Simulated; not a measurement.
# BO: a trial structure relaxed

The task: take a trial cell of BO to zero force and stress.

Computed with an electronic-structure code (DFT PBE, scalar-relativistic, plane waves, PAW, unless a step's input says otherwise).

## (1) The starting structure

The structure is tetragonal, space group P4/mmm (No. 123). The conventional cell has a = 3.466 Å, b = 3.466 Å, c = 14.000 Å, α = 90.00°, β = 90.00°, γ = 90.00°. Around B (site symmetry 4/mmm) lie 4 O at 2.45 Å. O (site symmetry 4/mmm) is surrounded by 4 B at 2.45 Å.

Coordinates:

```cif
data_structure
_symmetry_space_group_name_H-M 'P 1'
_symmetry_Int_Tables_number 1
_cell_length_a 3.4661
_cell_length_b 3.4661
_cell_length_c 14.0000
_cell_angle_alpha 90.000
_cell_angle_beta 90.000
_cell_angle_gamma 90.000
_cell_volume 168.19
loop_
_atom_site_label
_atom_site_type_symbol
_atom_site_fract_x
_atom_site_fract_y
_atom_site_fract_z
_atom_site_occupancy
B1 B 0.00000 0.00000 0.50000 1
O1 O 0.50000 0.50000 0.50000 1
```

The cell is invented: random sheet by layer group and Wyckoff sites. Its size is a rough estimate.

It is a sheet, periodic along a and b, with vacuum along c; volumes and pressures of the box carry no meaning, and space groups named for it are those of the box.

## (2) The guess as it stands, on a coarse mesh

Input file input.yaml:

```yaml
crystal:
  lattice:
    - [3.466087, 0.0, 0.0]
    - [0.0, 3.466087, 0.0]
    - [0.0, 0.0, 14.0]
  atoms:
    - { symbol: B, position: [0.0, 0.0, 0.5] }
    - { symbol: O, position: [0.5, 0.5, 0.5] }
  periodic: [true, true, false]
basis:
  ecutwfc: 420
kpoints:
  mp_grid: { grid: [6, 6, 1] }
hamiltonian:
  xc: pbe
scf:
  occupations: { method: gaussian, width: 0.1 }
  lower_state_search: "off"
output:
  forces: true
  stress: true
  eigenvalues: true
```

The run is started by

```sh
$ dft run input.yaml --threads 1 --pin off --max-ram 2048MiB --backend cpu --events-out ev --progress --plain --runs-dir out
```

The log of the run, cut to the lines that bear on the results:

```text
Warning: crystal.periodic: the lattice vector that does not repeat stood 0.000° off the slab's normal, 14.000 Å along it as the deck builds it. The run solves the slab on a vector along the normal, 23.800 Å long, with every atom where it was (on the deck's vector they left 14.00 Å outside [...]
Warning: RAYON_NUM_THREADS=1 ignored (pool sized by the plan → 1); use --threads N
[...]
Pseudopotentials: kind: paw
Pseudopotential: B, paw, valence charge 3, recommended cutoff 420 eV (normal), B.paw
Pseudopotential: O, paw, valence charge 6, recommended cutoff 420 eV (normal), O.paw
Functional definition: PBE
[...]
Crystal: 2 atoms, lattice volume = 285.927 Å³
Basis set: ecut = 420 eV, 5563 PW (Γ), exchange–correlation on 48×48×320 points (8 copies of the dense FFT grid, shifted against one another)
[...]
SCF iter   6: F=-715.588627 eV  HF=-715.588627 eV  |F-HF|=9.64e-8  |Δ(HF+E_count)|=   1.43e-6  Δρ=1.18e-6  dr2=5.15e-9  ethr=1.11e-9  ⟨swp⟩=11.6  Hψ=574  notcnv=0
[...]
SCF converged after 6 iterations
Free energy (F): -715.588627 eV
[...]
E sigma→0 (E₀):  -715.586589 eV
Entropy (-TS):   -0.004075 eV (-2.037 meV/atom)
Fermi energy:    -6.607129 eV
[...]
--- Forces (eV/Å), atoms counted from 1 ---
  atom   1  B     -0.00000000     0.00000000     0.00000000
  atom   2  O      0.00000000     0.00000000     0.00000000
[...]
--- 2D stress c σ (N/m, compression-positive) ---
      -10.414983       0.000000       0.000000
        0.000000     -10.414983       0.000000
        0.000000       0.000000       0.000000
  P = ½ c Tr σ = -10.4150 N/m
--- Band table (eV; the first three rows and the last of 10) ---
  k-point 0: bands = ["-22.3632", "-10.3045", "-7.9823", "-7.9823", "-7.7342", "-4.0238", "-1.7967", "-1.7967", "-0.4045"]
[...]
```

Wall time 0.83 s (1 thread of AMD EPYC 9R45 (Zen 5), shared host); peak memory 0.44 GiB.

From the probe: largest force 0.00 eV/Å, gap on this mesh none (metal). A cheap, loose relaxation comes first.

## (3) Spin check on a coarse mesh

input.yaml: that of step 2 with these lines changed.

```diff
@@ -7,3 +7,3 @@
     - { symbol: B, position: [0.0, 0.0, 0.5] }
-    - { symbol: O, position: [0.5, 0.5, 0.5] }
+    - { symbol: O, position: [0.5, 0.5, 0.5], spin: 1.0 }
   periodic: [true, true, false]
@@ -22 +22,4 @@
   eigenvalues: true
+  populations: true
+magnetization:
+  spin_polarized: true
```

The run is started by

```sh
$ dft run input.yaml --threads 1 --pin off --max-ram 2048MiB --backend cpu --events-out ev --progress --plain --runs-dir out
```

The log of the run, cut to the lines that bear on the results:

```text
[...]
SCF converged after 30 iterations
Magnetization: -0.0000 μB (4.5000 up, 4.5000 down)
Absolute magnetization: 0.0000 μB (∫|ρ↑−ρ↓|, with the PAW one-centre terms)
Spin contamination: 0.0000 ħ² per cell (⟨S²⟩ above its minimum at these occupations)
Per-site moments (μB) at R_I (Å): [(-4.49519663493797e-7, 1.0109936190265465), (-1.7173298418411425e-6, 1.0109936190265465)]
Free energy (F): -715.588627 eV
[...]
        0.000000     -10.414968       0.000000
        0.000000       0.000000       0.000000
  P = ½ c Tr σ = -10.4150 N/m
--- Band table (eV; the first three rows and the last of 20) ---
  k-point 0 ↑: bands = ["-22.3634", "-10.3046", "-7.9825", "-7.9825", "-7.7343", "-4.0239", "-1.7968", "-1.7968", "-0.4063"]
[...]
--- Löwdin populations: 2 sites ---
  site symbol       q [e]    m [muB]
     0      B      2.5786    -0.0000
     1      O      6.3966    -0.0000
  spilling = 0.002760 (of n_electrons = 9.000000)
```

Run time: 3.4 s. Hardware: 1 thread of AMD EPYC 9R45 (Zen 5), shared host; peak memory 0.48 GiB.

By site:

```
atom  Löwdin electrons
  B1              2.58
  O2              6.40
```

The same cell is solved with trial moments on O. The largest site moment that stays is 0.00 μB and the cell's total 0.00 μB. The workflow keeps spin only above 0.25 μB on a site, so the next run goes without spin.

(Continued in part 2 of 3.)
